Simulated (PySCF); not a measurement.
# MnF₄ (-2): ligand-field states

What do calculations give for the ligand-field states of MnF₄ (-2)?

Programs: PySCF 2.14.0, with routines of our own; each step states its level. All values are computed. Atoms count from 0.

## (1) The system as given

5 atoms, charge -2, states of the metal's open shell are computed; geometry from: model geometry, bond lengths from ionic radii.

## (2) Ligand-field states: state-averaged CASSCF in water

Job settings and geometry (Å):

```
{"job": {"kind": "lf", "basis": {"metal": "x2c-TZVPall", "ligand": "x2c-SVPall"}, "nevpt": true, "solvent": "water"}, "charge": -2, "metal": "Mn", "open_shell": "d5"}
Mn     0.000000     0.000000     0.000000
F      1.160474     1.160474     1.160474
F     -1.160474    -1.160474     1.160474
F     -1.160474     1.160474    -1.160474
F      1.160474    -1.160474    -1.160474
```

With the program's defaults for keys left out, this is: state-averaged CASSCF of the metal d shell, SC-NEVPT2 on the averaged canonical orbitals, state-interaction spin-orbit coupling.

Launch:

```bash
$ OMP_NUM_THREADS=1 python lf_run.py task.json out
```

The driver reads the jobs from task.json and runs them one after another.

Output:

```text
basis functions 104, electrons 63, active (5e, 5o)
stage 1: DIIS on the effective Fock matrix, level shift 0.30
cycle   1  E = -1549.6750594792  dE = -1.550e+03  max|g| = 3.839e+00
cycle   2  E = -1552.5677035810  dE = -2.893e+00  max|g| = 2.078e+00
cycle   3  E = -1553.7263056788  dE = -1.159e+00  max|g| = 2.018e+00
cycle   4  E = -1555.2270899536  dE = -1.501e+00  max|g| = 1.991e-01
cycle   5  E = -1555.3284814544  dE = -1.014e-01  max|g| = 1.225e-01
cycle   6  E = -1555.3506754529  dE = -2.219e-02  max|g| = 5.833e-02
cycle   7  E = -1555.3565335632  dE = -5.858e-03  max|g| = 3.531e-02
cycle   8  E = -1555.3587487960  dE = -2.215e-03  max|g| = 1.293e-02
cycle   9  E = -1555.3592578753  dE = -5.091e-04  max|g| = 6.296e-03
cycle  10  E = -1555.3593686548  dE = -1.108e-04  max|g| = 2.390e-03
cycle  11  E = -1555.3593901344  dE = -2.148e-05  max|g| = 1.241e-03
cycle  12  E = -1555.3593943798  dE = -4.245e-06  max|g| = 7.480e-04
cycle  13  E = -1555.3593953999  dE = -1.020e-06  max|g| = 3.948e-04
cycle  14  E = -1555.3593957662  dE = -3.663e-07  max|g| = 2.408e-04
cycle  15  E = -1555.3593958559  dE = -8.969e-08  max|g| = 1.357e-04
cycle  16  E = -1555.3593958826  dE = -2.669e-08  max|g| = 7.338e-05
cycle  17  E = -1555.3593958883  dE = -5.752e-09  max|g| = 4.432e-05
cycle  18  E = -1555.3593958909  dE = -2.528e-09  max|g| = 2.297e-05
cycle  19  E = -1555.3593958914  dE = -5.834e-10  max|g| = 1.334e-05
cycle  20  E = -1555.3593958916  dE = -1.951e-10  max|g| = 5.960e-06
converged average energy = -1555.3593958916

 mult deg   label        CASSCF/cm-1   NEVPT2/cm-1
   6   1   6A1                 0.0           0.0
   4   3   4T1             28841.3       25445.6
   4   3   4T2             30067.1       27277.2
   4   1   4A1             30364.2       27748.9
   4   2   4E              30572.1       27895.7
   4   3   4T2             37235.7       32534.2
   4   3   4T1             36746.5       32921.4
   4   2   4E              38036.4       33511.2
   2   3   2T2             41132.2       36916.4
   2   1   2A2             42026.7       38328.2
   2   3   2T1             42285.7       38819.9
   2   3   2T2             42821.8       39477.1
   2   2   2E              43147.2       39971.5
   2   1   2A1             43342.7       40401.5
   2   3   2T2             46888.2       41212.7
   2   2   2E              48607.6       42475.6
   2   3   2T1             50022.3       44285.7
   4   3   4T1             51165.2       45083.2
   4   1   4A2             51215.4       45150.3
   2   1   2A2             50967.1       45567.0
   2   3   2T2             51365.8       45711.0
   4   3   4T2             51833.4       46021.1
   2   3   2T1             53026.4       47639.9
   2   2   2E              53703.0       48182.3
   2   1   2A1             54722.4       48701.8
   2   3   2T1             53970.1       48977.2
   2   3   2T2             55288.3       50025.6
   2   3   2T1             55889.3       50319.8
   2   2   2E              55913.5       50408.2
   2   3   2T2             56894.0       51796.9
   2   3   2T2             58905.5       52044.8
   2   3   2T1             59604.9       52678.4
   2   1   2A2             59752.7       53095.5
   2   1   2A1             65299.8       56683.1
   2   2   2E              72584.4       63355.1
   2   3   2T2             72981.4       63904.8
   2   2   2E              79979.9       70378.9
   2   3   2T1             80087.1       70622.0
   2   3   2T2             80271.1       70879.5
   2   1   2A1             80291.5       71017.1
   2   3   2T1             98013.9       84810.0
   2   3   2T2            105910.6       91747.3
   2   2   2E             105984.6       91954.0

spin-orbit levels / cm-1
      0.00  x6  6A1 1.00
  25420.78  x2  4T1 1.00
  25427.06  x4  4T1 1.00
  25450.03  x2  4T1 1.00
  25456.84  x4  4T1 1.00
  27244.51  x2  4T2 1.00
  27246.35  x4  4T2 1.00
  27295.98  x4  4T2 1.00
  27320.06  x2  4T2 1.00
  27747.17  x4  4A1 1.00
  27892.15  x2  4E 1.00
  27894.95  x4  4E 1.00
  27896.89  x2  4E 1.00
  32296.92  x4  4T2 0.72 4T1 0.27
  32332.18  x2  4T2 0.88 4T1 0.11
  32393.83  x4  4T2 0.72 4T1 0.26
  32544.47  x2  4T2 0.81 4T1 0.18
  32780.17  x2  4T1 0.69 4E 0.19 4T2 0.12
  32934.51  x4  4T1 0.64 4T2 0.22 4E 0.14
```

Wall time 7.1 s (1 thread of Arm Neoverse V2, shared host); peak memory 0.26 GiB.

Key values:

| quantity | value |
| --- | --- |
| spin-orbit constant ζ | 305 cm⁻¹ |

Powder susceptibility:

| T (K) | χT (cm³ K/mol) | μ(eff) |
| --- | --- | --- |
| 2 | 4.386 | 5.92 |
| 5 | 4.386 | 5.92 |
| 10 | 4.386 | 5.92 |
| 20 | 4.386 | 5.92 |
| 30 | 4.386 | 5.92 |
| 50 | 4.386 | 5.92 |
| 75 | 4.386 | 5.92 |
| 100 | 4.386 | 5.92 |
| 150 | 4.386 | 5.92 |
| 200 | 4.386 | 5.92 |
| 250 | 4.386 | 5.92 |
| 300 | 4.386 | 5.92 |

## (3) Ligand-field states: state-averaged CASSCF (angle to the S4 axis at 45°) in water

Job settings and geometry (Å):

```
{"job": {"kind": "lf", "basis": {"metal": "x2c-TZVPall", "ligand": "x2c-SVPall"}, "nevpt": true, "solvent": "water", "reuse": true}, "charge": -2, "metal": "Mn", "open_shell": "d5"}
Mn     0.000000     0.000000     0.000000
F      1.005000     1.005000     1.421285
F     -1.005000    -1.005000     1.421285
F     -1.005000     1.005000    -1.421285
F      1.005000    -1.005000    -1.421285
```

Level: state-averaged CASSCF of the metal d shell, SC-NEVPT2 on the averaged canonical orbitals, state-interaction spin-orbit coupling.

Output:

```text
basis functions 104, electrons 63, active (5e, 5o)
start from the orbitals of the previous structure
stage 1: DIIS on the effective Fock matrix, level shift 0.30
cycle   1  E = -1554.6051449097  dE = -1.555e+03  max|g| = 1.710e+00
cycle   2  E = -1555.2788266639  dE = -6.737e-01  max|g| = 2.488e-01
cycle   3  E = -1555.3383639063  dE = -5.954e-02  max|g| = 7.512e-02
cycle   4  E = -1555.3472487735  dE = -8.885e-03  max|g| = 3.452e-02
cycle   5  E = -1555.3508417461  dE = -3.593e-03  max|g| = 2.132e-02
cycle   6  E = -1555.3514482579  dE = -6.065e-04  max|g| = 8.680e-03
cycle   7  E = -1555.3516809880  dE = -2.327e-04  max|g| = 5.509e-03
cycle   8  E = -1555.3517452481  dE = -6.426e-05  max|g| = 3.664e-03
cycle   9  E = -1555.3517616155  dE = -1.637e-05  max|g| = 2.275e-03
cycle  10  E = -1555.3517660303  dE = -4.415e-06  max|g| = 1.348e-03
cycle  11  E = -1555.3517673967  dE = -1.366e-06  max|g| = 7.609e-04
cycle  12  E = -1555.3517677433  dE = -3.466e-07  max|g| = 4.185e-04
cycle  13  E = -1555.3517678599  dE = -1.166e-07  max|g| = 2.349e-04
cycle  14  E = -1555.3517679021  dE = -4.224e-08  max|g| = 1.275e-04
cycle  15  E = -1555.3517679161  dE = -1.393e-08  max|g| = 6.861e-05
cycle  16  E = -1555.3517679195  dE = -3.412e-09  max|g| = 3.612e-05
cycle  17  E = -1555.3517679206  dE = -1.108e-09  max|g| = 1.937e-05
cycle  18  E = -1555.3517679210  dE = -4.393e-10  max|g| = 9.117e-06
converged average energy = -1555.3517679210

 mult deg   label        CASSCF/cm-1   NEVPT2/cm-1
   6   1   6A1                 0.0           0.0
   4   2   4E              27949.1       24100.2
   4   2   4E              29033.4       25792.2
   4   1   4A2             29878.4       26876.8
   4   1   4B1             30305.7       27618.7
   4   1   4B2             30264.5       27628.9
   4   1   4A1             30294.9       27683.4
   4   1   4A1             30478.4       27786.0
   4   2   4E              35015.0       30463.7
   4   1   4A2             35637.3       31367.1
   4   1   4B2             37456.5       33053.2
   4   1   4B1             37533.9       33097.7
   4   1   4A1             37988.2       33361.4
   2   1   2B2             39490.4       34243.5
   4   2   4E              38685.9       34754.6
   2   1   2B1             40559.3       35831.8
   2   2   2E              41104.8       37059.4
   2   2   2E              41901.0       38078.5
   2   2   2E              42031.0       38332.6
   2   1   2A1             42751.2       39457.5
   2   1   2A2             42926.9       39832.6
   2   2   2E              46353.1       40096.9
   2   2   2T2             43242.0       40149.8
   2   1   2A1             43241.6       40289.7
   2   1   2B2             46548.0       41066.2
   2   1   2B1             47525.1       41779.8
   2   2   2E              48196.9       42074.7
   2   1   2A1             49105.0       43129.8
   2   2   2E              50160.5       44101.8
   2   1   2A2             50026.8       44119.8
   4   1   4B2             50803.9       44654.9
   4   1   4A2             51154.3       45034.6
   4   1   4B1             51338.0       45302.5
   2   1   2B1             51002.0       45479.7
   4   2   4E              52094.6       46371.8
   2   1   2B2             51906.0       46389.6
   2   1   2B1             52724.6       46944.8
   2   1   2A1             53585.8       47202.4
   2   1   2A1             52887.8       47336.4
   4   2   4E              52984.9       47560.2
   2   1   2B2             53208.3       47651.1
   2   1   2A2             52900.3       47658.3
   2   2   2E              52955.1       47912.5
   2   1   2A2             53343.6       48242.0
   2   2   2E              54115.5       49498.8
   2   1   2A1             55388.4       49759.9
   2   1   2A2             55413.8       49765.3
   2   2   2E              55763.4       49812.3
   2   2   2E              55422.3       50381.5
   2   2   2E              56383.7       50773.2
   2   1   2B2             57542.5       51376.8
   2   1   2B1             57356.1       51453.9
   2   2   2E              58576.8       51924.0
   2   1   2A2             59272.1       52567.5
   2   2   2E              61351.1       55004.3
   2   1   2B1             60882.8       55204.7
   2   1   2A1             63970.1       55254.5
   2   1   2B2             61128.9       55785.8
   2   1   2B2             72367.7       63362.5
   2   1   2B1             72471.2       63477.1

spin-orbit levels / cm-1
      0.00  x2  6A1 1.00
      0.20  x2  6A1 1.00
      0.31  x2  6A1 1.00
  24047.77  x2  4E 1.00
  24082.08  x2  4E 1.00
  24108.26  x2  4E 1.00
  24136.76  x2  4E 1.00
  25723.52  x2  4E 1.00
  25765.17  x2  4E 1.00
  25808.34  x2  4E 1.00
  25855.75  x2  4E 1.00
  26870.31  x2  4A2 1.00
  26880.63  x2  4A2 1.00
  27599.79  x2  4B1 0.63 4B2 0.37
  27611.40  x2  4B1 0.78 4B2 0.22
  27628.89  x2  4B2 0.78 4B1 0.21
  27643.84  x2  4B2 0.62 4B1 0.37
  27682.09  x2  4A1 0.99
  27682.25  x2  4A1 0.99
  27783.70  x2  4A1 1.00
  27787.76  x2  4A1 1.00
  30179.25  x2  4E 0.99
  30323.06  x2  4E 0.96 4A2 0.03
  30485.51  x2  4E 0.92 4A2 0.08
  30720.12  x2  4E 0.96 4A2 0.04
  31331.62  x2  4A2 0.94 4E 0.03
  31439.49  x2  4A2 0.88 4E 0.11
  33008.77  x2  4B2 0.94
  33018.68  x2  4B2 0.81 4B1 0.19
  33070.50  x2  4B1 0.94
```

It took 4.3 s on 1 thread of Arm Neoverse V2, shared host; peak memory 0.26 GiB.

Key values:

| quantity | value |
| --- | --- |
| spin-orbit constant ζ | 305 cm⁻¹ |

Powder susceptibility:

| T (K) | χT (cm³ K/mol) | μ(eff) |
| --- | --- | --- |
| 2 | 4.384 | 5.92 |
| 20 | 4.386 | 5.92 |
| 100 | 4.386 | 5.92 |
| 300 | 4.386 | 5.92 |

## (4) Ligand-field states: state-averaged CASSCF (angle to the S4 axis at 50°) in water

Job settings and geometry (Å):

```
{"job": {"kind": "lf", "basis": {"metal": "x2c-TZVPall", "ligand": "x2c-SVPall"}, "nevpt": true, "solvent": "water", "reuse": true}, "charge": -2, "metal": "Mn", "open_shell": "d5"}
Mn     0.000000     0.000000     0.000000
F      1.088767     1.088767     1.292003
F     -1.088767    -1.088767     1.292003
F     -1.088767     1.088767    -1.292003
F      1.088767    -1.088767    -1.292003
```

Level: state-averaged CASSCF of the metal d shell, SC-NEVPT2 on the averaged canonical orbitals, state-interaction spin-orbit coupling.

Output:

```text
basis functions 104, electrons 63, active (5e, 5o)
start from the orbitals of the previous structure
stage 1: DIIS on the effective Fock matrix, level shift 0.30
cycle   1  E = -1555.1509029080  dE = -1.555e+03  max|g| = 6.446e-01
cycle   2  E = -1555.3379665925  dE = -1.871e-01  max|g| = 1.450e-01
cycle   3  E = -1555.3543906967  dE = -1.642e-02  max|g| = 4.507e-02
cycle   4  E = -1555.3569371722  dE = -2.546e-03  max|g| = 2.370e-02
cycle   5  E = -1555.3578151034  dE = -8.779e-04  max|g| = 1.241e-02
cycle   6  E = -1555.3579722689  dE = -1.572e-04  max|g| = 5.859e-03
cycle   7  E = -1555.3580220485  dE = -4.978e-05  max|g| = 3.276e-03
cycle   8  E = -1555.3580344865  dE = -1.244e-05  max|g| = 1.869e-03
cycle   9  E = -1555.3580384555  dE = -3.969e-06  max|g| = 1.139e-03
cycle  10  E = -1555.3580394163  dE = -9.608e-07  max|g| = 6.819e-04
cycle  11  E = -1555.3580397330  dE = -3.167e-07  max|g| = 3.855e-04
cycle  12  E = -1555.3580398186  dE = -8.552e-08  max|g| = 2.158e-04
cycle  13  E = -1555.3580398476  dE = -2.908e-08  max|g| = 1.181e-04
cycle  14  E = -1555.3580398578  dE = -1.016e-08  max|g| = 6.416e-05
cycle  15  E = -1555.3580398615  dE = -3.719e-09  max|g| = 3.366e-05
cycle  16  E = -1555.3580398621  dE = -6.351e-10  max|g| = 1.860e-05
cycle  17  E = -1555.3580398623  dE = -1.937e-10  max|g| = 9.654e-06
converged average energy = -1555.3580398623

 mult deg   label        CASSCF/cm-1   NEVPT2/cm-1
   6   1   6A1                 0.0           0.0
   4   2   4E              28439.1       24877.8
   4   1   4A2             29451.0       26261.0
   4   2   4E              29694.3       26737.5
   4   1   4B2             30288.1       27611.5
   4   1   4A1             30348.8       27731.6
   4   1   4B1             30509.1       27831.5
   4   1   4A1             30549.8       27867.9
   4   2   4E              35996.6       31601.5
   4   1   4A2             36131.6       32074.7
   4   1   4B2             37576.4       33060.9
   4   1   4B1             37886.5       33400.3
   4   1   4A1             38045.7       33468.8
   4   2   4E              37942.8       33824.0
   2   1   2B2             40344.9       35667.8
   2   2   2E              41332.1       37278.5
   2   1   2B1             41582.6       37576.5
   2   2   2E              42008.5       38380.3
   2   2   2E              42520.5       39040.4
   2   1   2A2             42737.3       39487.8
   2   1   2B2             43098.9       39908.0
   2   1   2A1             43080.8       39934.7
   2   1   2B1             43136.6       39949.3
   2   1   2A1             43348.4       40396.3
   2   2   2E              46758.6       40886.9
   2   1   2B2             46709.4       41139.6
   2   1   2B1             48061.5       42061.3
   2   1   2A1             48958.1       42891.3
   2   2   2E              49392.6       43531.3
   2   1   2A2             50210.4       44431.4
   4   1   4A2             51139.6       45031.6
   4   1   4B2             51093.2       45034.2
   2   2   2E              50942.8       45172.7
   4   1   4B1             51257.3       45208.7
   4   2   4E              51441.2       45465.8
   2   1   2B1             51024.1       45552.6
   2   1   2B2             51752.7       46141.0
   4   2   4E              52377.2       46735.7
   2   2   2E              52870.8       47539.8
   2   1   2B1             53253.0       47588.9
   2   1   2A2             53361.4       48128.5
   2   1   2A1             53676.3       48130.2
   2   1   2A2             53780.2       48772.1
   2   1   2B2             54248.7       48869.7
   2   1   2A1             54718.3       48875.8
   2   1   2A1             54938.2       49080.1
   2   2   2E              54063.6       49176.2
   2   1   2A2             55309.1       49600.8
   2   2   2E              55556.4       50115.9
   2   2   2E              56170.5       50615.9
   2   1   2B1             56898.9       51405.2
   2   2   2E              58559.1       51542.2
   2   2   2E              56497.6       51585.4
   2   1   2B2             57453.7       51700.7
   2   1   2A2             59286.3       52399.3
   2   2   2E              60247.4       53512.6
   2   1   2B1             60032.8       53646.8
   2   1   2B2             59943.5       53959.9
   2   1   2A1             64876.2       56200.5
   2   1   2B1             72564.0       63456.6

spin-orbit levels / cm-1
      0.00  x2  6A1 1.00
      0.15  x2  6A1 1.00
      0.22  x2  6A1 1.00
  24858.34  x2  4E 1.00
  24870.86  x2  4E 1.00
  24873.31  x2  4E 1.00
  24885.00  x2  4E 1.00
  26250.21  x2  4A2 0.99
  26257.85  x2  4A2 0.99
  26685.91  x2  4E 1.00
  26719.95  x2  4E 0.99
  26752.53  x2  4E 0.99
  26785.54  x2  4E 1.00
  27609.17  x2  4B2 1.00
  27611.12  x2  4B2 1.00
  27729.84  x2  4A1 1.00
  27730.67  x2  4A1 1.00
  27829.03  x2  4B1 1.00
  27830.33  x2  4B1 1.00
  27866.30  x2  4A1 1.00
  27868.83  x2  4A1 1.00
  31281.13  x2  4E 0.99
  31426.06  x2  4E 0.91 4A2 0.07
  31579.06  x2  4E 0.79 4A2 0.20
  31840.83  x2  4E 0.87 4A2 0.12
  32021.65  x2  4A2 0.86 4E 0.06 4A1 0.05
  32191.17  x2  4A2 0.65 4E 0.32
  32977.08  x2  4B2 0.89 4E 0.09
  33014.91  x2  4B2 0.90 4E 0.07
  33327.16  x2  4B1 0.84 4E 0.13
```

It took 4.2 s on 1 thread of Arm Neoverse V2, shared host; peak memory 0.26 GiB.

Key values:

| quantity | value |
| --- | --- |
| spin-orbit constant ζ | 305 cm⁻¹ |

Powder susceptibility:

| T (K) | χT (cm³ K/mol) | μ(eff) |
| --- | --- | --- |
| 2 | 4.385 | 5.92 |
| 20 | 4.386 | 5.92 |
| 100 | 4.386 | 5.92 |
| 300 | 4.386 | 5.92 |

(Part 1 of 3 ends here.)
